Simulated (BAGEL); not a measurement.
**C4H4Al− (SMILES C#[C][AlH2-][C]#C) at B3LYP/cc-pVDZ (density fitting with qzvpp-jkfit)**

What is the energy change on altering one bond length of C4H4Al− at B3LYP/cc-pVDZ (density fitting with qzvpp-jkfit)? 

Program for the calculation: BAGEL 1.2.2.

6 further runs of the same task are left out: 6 that didn't finish.

## 1. Starting point

C4H4Al−: 9 atoms, total charge -1, spin state singlet. As SMILES, `C#[C][AlH2-][C]#C`. The shape comes from GFN2-xTB, which is rough for such elements, and wasn't checked as a minimum.

Bond lengths: C1–C2 1.211 Å, C2–Al3 2.010 Å, Al3–C4 2.010 Å, C4–C5 1.211 Å, C1–H6 1.061 Å, Al3–H7 1.616 Å, Al3–H8 1.617 Å, C5–H9 1.061 Å. Angles: C1–C2–Al3 179.6°, C2–Al3–C4 109.0°, Al3–C4–C5 179.2°, C2–C1–H6 179.8°, C2–Al3–H7 109.8°, C2–Al3–H8 109.8°, C4–Al3–H7 109.7°, C4–Al3–H8 109.6°, C4–C5–H9 179.8°, H7–Al3–H8 108.8°.

## 2. A single-point energy at B3LYP/cc-pVDZ (density fitting with qzvpp-jkfit)

File calc.json:

```json
{ "bagel": [

{
  "title": "molecule",
  "basis": "cc-pvdz.json",
  "df_basis": "qzvpp-jkfit",
  "angstrom": true,
  "geometry": [
    { "atom": "C", "xyz": [       2.315700,      -0.126510,       1.495530 ] },
    { "atom": "C", "xyz": [       1.529280,      -0.208520,       0.577820 ] },
    { "atom": "Al", "xyz": [       0.213810,      -0.336960,      -0.936580 ] },
    { "atom": "C", "xyz": [      -1.580070,       0.311780,      -0.303310 ] },
    { "atom": "C", "xyz": [      -2.668420,       0.690800,       0.070020 ] },
    { "atom": "H", "xyz": [       3.002730,      -0.051650,       2.301140 ] },
    { "atom": "H", "xyz": [       0.715230,       0.569300,      -2.177270 ] },
    { "atom": "H", "xyz": [       0.091940,      -1.872170,      -1.428600 ] },
    { "atom": "H", "xyz": [      -3.620210,       1.023930,       0.401240 ] }
  ]
},

{ "title": "ks", "xc_func": "b3lyp", "charge": -1 },

{ "title": "print", "file": "orbitals.molden", "orbitals": true }

]}
```

The basis set cc-pVDZ is read from a file made from the Basis Set Exchange's data (not shown).

The run is started by

```
BAGEL_NUM_THREADS=1 BAGEL calc.json > calc.out
```

The log of the run:

```text
* using 1 threads per process

  ===============================================================
  ===============================================================

  *** Geometry ***

  { "atom" : "C", "xyz" : [      4.376039,     -0.239069,      2.826142 ] },
  { "atom" : "C", "xyz" : [      2.889920,     -0.394046,      1.091922 ] },
  { "atom" : "Al", "xyz" : [      0.404042,     -0.636762,     -1.769880 ] },
  { "atom" : "C", "xyz" : [     -2.985900,      0.589179,     -0.573173 ] },
  { "atom" : "C", "xyz" : [     -5.042583,      1.305423,      0.132319 ] },
  { "atom" : "H", "xyz" : [      5.674337,     -0.097604,      4.348524 ] },
  { "atom" : "H", "xyz" : [      1.351589,      1.075821,     -4.114444 ] },
  { "atom" : "H", "xyz" : [      0.173741,     -3.537889,     -2.699663 ] },
  { "atom" : "H", "xyz" : [     -6.841205,      1.934947,      0.758234 ] },

  Number of auxiliary basis functions:      500

  Since a DF basis is specified, we compute 2- and 3-index integrals:
    o Being stored without compression. Storage requirement is 0.035 GB

  Number of basis functions:       94
  Number of electrons      :       41

    * METHOD: MOLECULE                             0.27

  *** Kohn-Sham DFT ***

    * Removing 14664 points whose weight is below 1.00e-10
    * Grid points: 119490

  === Nuclear Repulsion ===
   147.2477903932

       - DIIS with orbital gradients will be used.

  === KS iteration (b3lyp / cc-pvdz.json) ===
      0       -367.86696911          0.08774856           0.42
      1       -300.33286337          0.17156096           0.40
      2       -348.68876403          0.08915179           0.41
      3       -379.87664969          0.10569995           0.41
      4       -391.99297498          0.05421283           0.41
      5       -386.87827269          0.08762100           0.41
      6       -396.55356165          0.03224940           0.40
      7       -392.13484845          0.06585511           0.40
      8       -396.52134024          0.03690903           0.40
      9       -397.20490739          0.00534701           0.40
     10       -397.21964724          0.00186645           0.40
     11       -397.22071386          0.00127135           0.40
     12       -397.22158499          0.00028211           0.40
     13       -397.22163139          0.00003245           0.41
     14       -397.22163202          0.00001163           0.40
     15       -397.22163215          0.00000224           0.40
     16       -397.22163215          0.00000056           0.40
     17       -397.22163215          0.00000018           0.40
     18       -397.22163215          0.00000019           0.40
     19       -397.22163215          0.00000005           0.40
     20       -397.22163215          0.00000001           0.40
     21       -397.22163215          0.00000000           0.40
    * SCF iteration converged.

    * Permanent dipole moment:
           (    0.241675,    -0.391043,    -1.083174) a.u.

    * METHOD: KS                                   9.65

    * METHOD: PRINT                                0.02

  ===============================================================
```

Wall time 10 s (1 thread of Arm Neoverse V1, shared host); peak memory 0.51 GiB.

## 3. The distorted shape, same level

File calc.json:

```json
{ "bagel" : [

{
  "title" : "molecule",
  "basis" : "cc-pvdz.json",
  "df_basis" : "qzvpp-jkfit",
  "angstrom" : "true",
  "geometry" : [
    { "atom" : "C", "xyz" : [    3.077101,   -0.393003,    1.230565 ] },
    { "atom" : "C", "xyz" : [    2.290681,   -0.475013,    0.312855 ] },
    { "atom" : "Al", "xyz" : [    0.975211,   -0.603453,   -1.201545 ] },
    { "atom" : "C", "xyz" : [   -0.818669,    0.045287,   -0.568275 ] },
    { "atom" : "C", "xyz" : [   -1.907019,    0.424307,   -0.194945 ] },
    { "atom" : "H", "xyz" : [    3.764131,   -0.318143,    2.036175 ] },
    { "atom" : "H", "xyz" : [    1.476631,    0.302807,   -2.442235 ] },
    { "atom" : "H", "xyz" : [    0.853341,   -2.138663,   -1.693565 ] },
    { "atom" : "H", "xyz" : [   -3.620210,    1.023930,    0.401240 ] }
  ]
},
{ "title" : "ks", "xc_func" : "b3lyp", "charge" : -1 },
{ "title" : "print", "file" : "orbitals.molden", "orbitals" : "true" }

]}
```

The basis set cc-pVDZ is read from a file made from the Basis Set Exchange's data (not shown).

The run is started by

```
BAGEL_NUM_THREADS=1 BAGEL calc.json > calc.out
```

The log of the run:

```text
* using 1 threads per process

  ===============================================================
  ===============================================================

  *** Geometry ***

  { "atom" : "C", "xyz" : [      5.814878,     -0.742668,      2.325431 ] },
  { "atom" : "C", "xyz" : [      4.328760,     -0.897644,      0.591210 ] },
  { "atom" : "Al", "xyz" : [      1.842882,     -1.140361,     -2.270591 ] },
  { "atom" : "C", "xyz" : [     -1.547060,      0.085580,     -1.073884 ] },
  { "atom" : "C", "xyz" : [     -3.603744,      0.801824,     -0.368393 ] },
  { "atom" : "H", "xyz" : [      7.113177,     -0.601203,      3.847813 ] },
  { "atom" : "H", "xyz" : [      2.790428,      0.572222,     -4.615155 ] },
  { "atom" : "H", "xyz" : [      1.612581,     -4.041487,     -3.200374 ] },
  { "atom" : "H", "xyz" : [     -6.841205,      1.934947,      0.758234 ] },

  Number of auxiliary basis functions:      500

  Since a DF basis is specified, we compute 2- and 3-index integrals:
    o Being stored without compression. Storage requirement is 0.035 GB

  Number of basis functions:       94
  Number of electrons      :       41

    * METHOD: MOLECULE                             0.27

  *** Kohn-Sham DFT ***

    * Removing 13968 points whose weight is below 1.00e-10
    * Grid points: 120186

  === Nuclear Repulsion ===
   145.1016063326

       - DIIS with orbital gradients will be used.

  === KS iteration (b3lyp / cc-pvdz.json) ===
      0       -368.38031778          0.08655816           0.40
      1       -300.80427013          0.16657860           0.38
      2       -352.73441587          0.09545548           0.38
      3       -374.98831735          0.09934089           0.39
      4       -379.85720174          0.10122291           0.39
      5       -383.03002197          0.08265612           0.38
      6       -395.47691360          0.04326104           0.38
      7       -390.92859030          0.07726538           0.39
      8       -389.99000489          0.08947746           0.39
      9       -396.88917226          0.01650808           0.38
     10       -397.03312936          0.00798127           0.39
     11       -397.04741018          0.00719410           0.38
     12       -397.06932277          0.00316298           0.38
     13       -397.07685810          0.00156316           0.38
     14       -397.07898966          0.00039479           0.38
     15       -397.07902032          0.00033480           0.38
     16       -397.07909223          0.00001090           0.38
     17       -397.07909220          0.00001440           0.39
     18       -397.07909233          0.00000583           0.39
     19       -397.07909235          0.00000157           0.39
     20       -397.07909235          0.00000120           0.38
     21       -397.07909236          0.00000028           0.39
     22       -397.07909236          0.00000014           0.40
     23       -397.07909236          0.00000003           0.39
     24       -397.07909236          0.00000002           0.39
     25       -397.07909236          0.00000002           0.39
     26       -397.07909236          0.00000001           0.39
    * SCF iteration converged.

    * Permanent dipole moment:
           (    0.004121,    -0.314432,    -1.024122) a.u.

    * METHOD: KS                                  11.21

    * METHOD: PRINT                                0.02

  ===============================================================
```

Wall time 12 s (1 thread of Arm Neoverse V1, shared host); peak memory 0.51 GiB.

## 4. Outcome

At B3LYP/cc-pVDZ (density fitting with qzvpp-jkfit):

| quantity | value |
| --- | --- |
| first shape: total energy | -397.22163 Eh |
| first shape: HOMO energy | -2.22 eV |
| first shape: LUMO energy | 4.97 eV |
| first shape: HOMO–LUMO gap (to an unbound level, set by the basis) | 7.19 eV |
| distorted shape: total energy | -397.07909 Eh |
| distorted shape: HOMO energy | -2.37 eV |
| distorted shape: LUMO energy | 0.41 eV |
| distorted shape: HOMO–LUMO gap (to an unbound level, set by the basis) | 2.78 eV |
| energy change with the C5–H9 bond stretched from 1.061 to 1.910 Å | 3.879 eV |

**Reading.** With the C5–H9 bond stretched from 1.061 to 1.910 Å the energy rises by 3.88 eV (89 kcal/mol). The first shape isn't relaxed at this level, so the change isn't measured from a minimum.
